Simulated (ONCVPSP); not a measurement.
# Magnesium: generating and testing an ONCV potential

Do these settings give a usable potential? It is generated, then checked for transferability, scattering, ghosts and hardness.

The numbers are computed with ONCVPSP 4.0.1.1 (patched build) (LDA (Perdew-Wang 92), scalar-relativistic, spin-unpolarised reference atom).

## Step 1: The design

Typed settings, in words:

```json
{
  "element": "magnesium (Mg, Z = 12)",
  "type": "optimised norm-conserving Vanderbilt (ONCV)",
  "frozen core": "[He]",
  "valence charge": "10",
  "reference configuration": "2s2 2p6 3s1 (charge +1)",
  "partial waves": "2s+3s: rc 1.45 bohr, ncon 3, nbas 6, qcut 8.7 1/bohr, 2 projectors; 2p: rc 0.95 bohr, ncon 5, nbas 9, qcut 15.5 1/bohr, 1 projector",
  "local potential": "polynomial inside 0.80 bohr (lpopt 5, dvloc0 0 Ha)",
  "core correction": "polynomial model core, fcfact 0.55"
}
```

The outer shells as boxes (Hund's rule for the drawing; the calculation is spin-unpolarised):

```
[He] core
2s [↑↓]
2p [↑↓][↑↓][↑↓]
3s [↑ ]
```

## Step 2: Generation

Contents of Mg.dat:

```
# ATOM AND REFERENCE CONFIGURATION
# atsym  z   nc   nv     iexc    psfile
  Mg 12.00    1    3  -001012      upf
#
#   n    l    f
    1    0    2.00
    2    0    2.00
    2    1    6.00
    3    0    1.00
#
# PSEUDOPOTENTIAL AND OPTIMIZATION
# lmax
    1
#
#   l,   rc,      ep,       ncon, nbas, qcut
    0    1.45    0.00    3    6    8.70
    1    0.95    0.00    5    9   15.50
#
# LOCAL POTENTIAL
# lloc, lpopt,  rc(5),   dvloc0
    4    5    0.80    0.00
#
# VANDERBILT-KLEINMAN-BYLANDER PROJECTORs
# l, nproj, debl
    0    2    1.00
    1    1    2.30
#
# MODEL CORE CHARGE
# icmod, fcfact, rcfact
    1    0.55    0.00
#
# LOG DERIVATIVE ANALYSIS
# epsh1, epsh2, depsh
   -5.00    5.00    0.04
#
# OUTPUT GRID
# rlmax, drl
    6.00    0.01
#
# TEST CONFIGURATIONS
# ncnf
    4
# nvcnf
#   n    l    f
    3
    2    0    2.00
    2    1    6.00
    3    0    2.00
#
    3
    2    0    2.00
    2    1    6.00
    3    0    0.00
#
    3
    2    0    2.00
    2    1    6.00
    3    0    1.50
#
    3
    2    0    1.00
    2    1    6.00
    3    0    2.00
#
```

The run is started by

```console
$ oncvpsp.x < Mg.dat > Mg.out
```

Output in Mg.out (without the consistency checks and plot data):

```text
ONCVPSP  (Optimized Norm-Conservinng Vanderbilt PSeudopotential)
scalar-relativistic version 4.0.1.1, modified

#   n    l    f        energy (Ha)
    1    0    2.00    -4.6402441E+01
    2    0    2.00    -3.2489911E+00
    2    1    6.00    -2.0515121E+00
    3    0    1.00    -4.2340313E-01

Reference configufation results
  iterations    26
  all-electron total energy (Ha)   -1.99159742D+02

Begin loop to  construct optimized pseudo wave functions
and semi-local pseudopoentials for all angular momenta

Calculating optimized projector #   1

 for l=   0

    Fraction of norm inside rc  0.975619
    Optimizing pswf for qcut=   8.71 a_B^-1,  ecut=  37.91 Ha
    Residual kinetic energy error=  4.42D-08 Ha

    Energy error per electron        Cutoff
         Ha          eV             Ha
         0.01000     0.27211       15.91
         0.00100     0.02721       21.51
         0.00010     0.00272       26.17
         0.00001     0.00027       30.25

Calculating optimized projector #   2

 for l=   0

    Fraction of norm inside rc  0.071308
    Optimizing pswf for qcut=   8.71 a_B^-1,  ecut=  37.91 Ha
    Residual kinetic energy error=  9.34D-09 Ha

    Energy error per electron        Cutoff
         Ha          eV             Ha
         0.01000     0.27211       10.35
         0.00100     0.02721       16.03
         0.00010     0.00272       21.23
         0.00001     0.00027       25.43

Calculating optimized projector #   1

 for l=   1

    Fraction of norm inside rc  0.800363
    Optimizing pswf for qcut=  15.51 a_B^-1,  ecut= 120.31 Ha
    Residual kinetic energy error=  5.95D-06 Ha

    Energy error per electron        Cutoff
         Ha          eV             Ha
         0.01000     0.27211       75.26
         0.00100     0.02721       92.75
         0.00010     0.00272      105.57
         0.00001     0.00027      117.59

Construct Vanderbilt / Kleinmman-Bylander projectors

B matrix Hermiticity error, ll=   0
   1   2    1.8014E-04

  Orthonormal projector coefficients  4.8572E+00  5.3363E-01

Model core correction analysis
  based on d2Exc/dn_idn_j

d2excae - all-electron derivatives

   -6.684453D-02   -6.137514D-02   -3.376431D-03
   -6.137580D-02   -6.404741D-02   -3.407047D-03
   -3.376618D-03   -3.407225D-03   -7.069065D-04

d2excps - pseudofunction derivatives with no core correction

   -6.866626D-02   -6.670448D-02   -3.640502D-03
   -6.670468D-02   -6.754413D-02   -3.701784D-03
   -3.640756D-03   -3.701994D-03   -7.315058D-04

rms 2nd derivative error    2.841330E-03

Polynomial model core charge

d2excps - pseudofunction derivatives with core correction

   -6.341008D-02   -6.347057D-02   -3.253969D-03
   -6.347048D-02   -6.500953D-02   -3.469283D-03
   -3.254110D-03   -3.469463D-03   -7.029948D-04

rms 2nd derivative error    1.546948E-03

Pseudoatom total energy  -62.854165

Diagnostic tests using Vanderbilt-Kleinman-Bylander pseudopotentials
  1 or more projectors used as specified by nproj input data

   l    rcore       rmatch      e in        delta e   norm test  slope test

   0   1.4576627   1.5019205  -3.2489911   0.0000039   1.0001214   1.0001027
   0   1.4576627   1.5019205  -0.4234031   0.0000029   1.0000232   1.0000125

   1   0.9532359   0.9821782  -2.0515121  -0.0000180   0.9999921   1.0000196

 Testing for bound ghosts
   n   l    E NL Schr. Eq   E Basis Diag.   E Cutoff

   1   0       -3.248987       -3.248979     60.51
   2   0       -0.423400       -0.346568     60.51

   2   1       -2.051530       -2.049600    332.97

 Testing for highly-localized positive-energy ghosts
       l    <radius>/rc     E Basis Diag.   E Cutoff

Test configuration 0

   n   l     f        eae           eps        diff
   1   0  2.0000  -46.40244118
   2   0  2.0000   -3.24899108   -3.24898722    3.86D-06
   2   1  6.0000   -2.05151212   -2.05153010   -1.80D-05
   3   0  1.0000   -0.42340313   -0.42340020    2.94D-06

    Total energies and differences
      AE_ref= -1.99159742D+02  AE_tst= -1.99159742D+02  dif=  0.00D+00
      PS_ref= -6.28541647D+01  PS_tst= -6.28541647D+01  dif=  3.55D-14
      PSP excitation error= -3.55D-14

Test configuration 1

   n   l     f        eae           eps        diff
   1   0  2.0000  -46.06248790
   2   0  2.0000   -2.91410945   -2.91375812    3.51D-04
   2   1  6.0000   -1.71714805   -1.71691804    2.30D-04
   3   0  2.0000   -0.17573143   -0.17572401    7.42D-06

    Total energies and differences
      AE_ref= -1.99159742D+02  AE_tst= -1.99456229D+02  dif= -2.96D-01
      PS_ref= -6.28541647D+01  PS_tst= -6.31506511D+01  dif= -2.96D-01
      PSP excitation error= -5.99D-07

Test configuration 2

   n   l     f        eae           eps        diff
   1   0  2.0000  -46.81771190
   2   0  2.0000   -3.65502956   -3.65574632   -7.17D-04
   2   1  6.0000   -2.45626538   -2.45686975   -6.04D-04

    Total energies and differences
      AE_ref= -1.99159742D+02  AE_tst= -1.98606909D+02  dif=  5.53D-01
      PS_ref= -6.28541647D+01  PS_tst= -6.23013076D+01  dif=  5.53D-01
      PSP excitation error= -2.40D-05

Test configuration 3

   n   l     f        eae           eps        diff
   1   0  2.0000  -46.22178126
   2   0  2.0000   -3.07142590   -3.07120632    2.20D-04
   2   1  6.0000   -1.87426267   -1.87412521    1.37D-04
   3   0  1.5000   -0.29494756   -0.29493922    8.34D-06

    Total energies and differences
      AE_ref= -1.99159742D+02  AE_tst= -1.99339028D+02  dif= -1.79D-01
      PS_ref= -6.28541647D+01  PS_tst= -6.30334514D+01  dif= -1.79D-01
      PSP excitation error=  6.61D-07

Test configuration 4

   n   l     f        eae           eps        diff
   1   0  2.0000  -47.16055703
   2   0  1.0000   -3.78936422   -3.80589044   -1.65D-02
   2   1  6.0000   -2.59948827   -2.60899421   -9.51D-03
   3   0  2.0000   -0.52514098   -0.52589589   -7.55D-04

    Total energies and differences
      AE_ref= -1.99159742D+02  AE_tst= -1.96114980D+02  dif=  3.04D+00
      PS_ref= -6.28541647D+01  PS_tst= -5.98019120D+01  dif=  3.05D+00
      PSP excitation error= -7.49D-03
```

Wall time 2.4 s (1 thread of Neoverse-N1, shared host).

All-electron and pseudo partial waves u(r) = r·R(r), from the program's wave files:

```csv
r (bohr),2p AE,2p PS
0.072,0.1825,0.0874
0.145,0.4983,0.3235
0.217,0.7743,0.6258
0.290,0.9735,0.9124
0.362,1.0909,1.1119
0.435,1.1437,1.2068
0.507,1.1476,1.2111
0.580,1.1178,1.1594
0.652,1.0665,1.0855
0.725,1.0014,1.0068
0.798,0.9294,0.9301
0.870,0.8557,0.8557
0.942,0.7824,0.7824
1.015,0.7104,0.7104
1.088,0.6419,0.6419
1.160,0.5786,0.5786
1.232,0.5198,0.5198
1.305,0.4650,0.4650
1.378,0.4149,0.4149
1.450,0.3700,0.3700
1.522,0.3294,0.3294
1.595,0.2923,0.2923
1.668,0.2590,0.2591
1.740,0.2297,0.2297
1.812,0.2034,0.2034
1.885,0.1796,0.1796
```

Densities times 4π (e/bohr³); a dash where the program caps the true core:

```csv
r (bohr),pseudo valence,true core,model core
0.072,33.66,–,517.2
0.217,71.36,82.83,82.44
0.362,72.73,3.263,3.263
0.507,44.81,0.1388,0.1388
0.652,22.77,0.00622,0.00622
0.798,11.35,0.0002838,0.0002838
0.942,5.71,1.387e-05,1.387e-05
1.088,2.843,6.896e-07,6.896e-07
1.232,1.458,0,0
1.378,0.774,0,0
1.522,0.4445,0,0
1.668,0.2779,0,0
1.812,0.1925,0,0
```

## Step 3: Transferability, from the output's test configurations

The tests as a table, with energies relative to 2s2 2p6 3s1.

| valence configuration | charge | ΔE all-electron (eV) | error AE − PS (meV) |
| --- | --- | --- | --- |
| 2s2 2p6 3s2 | 0 | -8.068 | 0.0 |
| 2s2 2p6 3s0 | +2 | 15.043 | -0.7 |
| 2s2 2p6 3s1.5 | +0.5 | -4.879 | 0.0 |
| 2s1 2p6 3s2 | +1 | 82.852 | -204 |

## Step 4: Scattering by logarithmic derivatives

Taken from the files of the generation run. The phase is arctan(r·R′/R) of the radial function R, unwrapped, with energies in Ha. A pole is an energy at which the radial function vanishes at the test radius. The pseudo phase is shifted by a multiple of π to meet the all-electron one at the reference energy. Levels narrower than the energy grid can be missing from the poles. The last column is the largest difference on the grid between −0.5 and +0.5 Ha.

```tsv
channel	radius (bohr)	reference (Ha)	poles AE	poles PS	window around the reference with phases within 0.05 rad (Ha)	largest difference near zero (rad)
s	1.48	-0.42	-3.03	-3.03	the whole range	0.000
p	0.96	-2.05	-0.44	-0.42	below 2.9	0.007
```

Phases (rad) along the scan:

```csv
E (Ha),p AE,p PS,s AE,s PS
-4.96,0.777,0.783,1.190,1.190
-4.48,0.614,0.621,1.112,1.111
-4.00,0.362,0.369,0.916,0.916
-3.52,-0.016,-0.009,-0.340,-0.340
-3.04,-0.476,-0.472,-1.565,-1.565
-2.56,-0.872,-0.871,-1.776,-1.776
-2.08,-1.142,-1.142,-1.891,-1.891
-1.60,-1.321,-1.320,-1.998,-1.998
-1.12,-1.445,-1.443,-2.132,-2.132
-0.64,-1.538,-1.535,-2.334,-2.334
-0.16,-1.614,-1.609,-2.673,-2.673
0.32,-1.680,-1.672,-3.201,-3.201
0.80,-1.741,-1.730,-3.737,-3.737
1.28,-1.801,-1.786,-4.084,-4.085
1.76,-1.865,-1.844,-4.285,-4.286
2.24,-1.936,-1.906,-4.409,-4.410
2.72,-2.019,-1.976,-4.492,-4.493
3.20,-2.122,-2.059,-4.553,-4.554
3.68,-2.255,-2.161,-4.599,-4.600
4.16,-2.433,-2.291,-4.637,-4.638
4.64,-2.671,-2.461,-4.669,-4.671
```

## Step 5: Convergence and ghost test

From the same output: the cutoffs (Ha) at which the residual kinetic energy of the hardest occupied pseudo-wave falls to 1 and 0.1 mHa per electron are 93 Ha and 106 Ha.

The program's own ghost test: no bound ghost flagged; no localised positive-energy state flagged.

Cutoff (Ha) at which the first wave of each channel reaches a given error (Ha per electron):

```csv
error,s,p
1.0e-02,15.9,75.3
3.2e-03,18.6,84.5
1.0e-03,21.5,92.8
3.2e-04,23.9,99.3
1.0e-04,26.2,105.6
3.2e-05,28.3,111.3
1.0e-05,30.2,117.6
```

## Step 6: Results

| quantity | value |
| --- | --- |
| cutoffs for 1 and 0.1 mHa per electron, occupied waves | 93 Ha and 106 Ha |
| bound ghosts | none found |
| GHOST(+) flags | none at low energy |
| largest test error (AE − PS) | -204 meV, for 2s1 2p6 3s2 |
| largest phase difference near zero energy, channels read | 0.007 rad |
| rms error of d²Exc/dn², without and with the model core | 2.84 and 1.55 mHa |

**Reading.** By total energies transferability is fair for so large an energy: the largest error is 204 meV on 82.9 eV, for 2s1 2p6 3s2. That test lies far up in energy; among those under 40 eV, nearer to bonding, the largest error is 0.7 meV. It counts as very hard, with 93 Ha needed at the looser tolerance. At the looser tolerance the 2p wave is the slowest; 2s needs 22 Ha. The program's ghost test flags no bound state. Near zero energy the phases of the channels with partial waves agree within 0.007 rad.
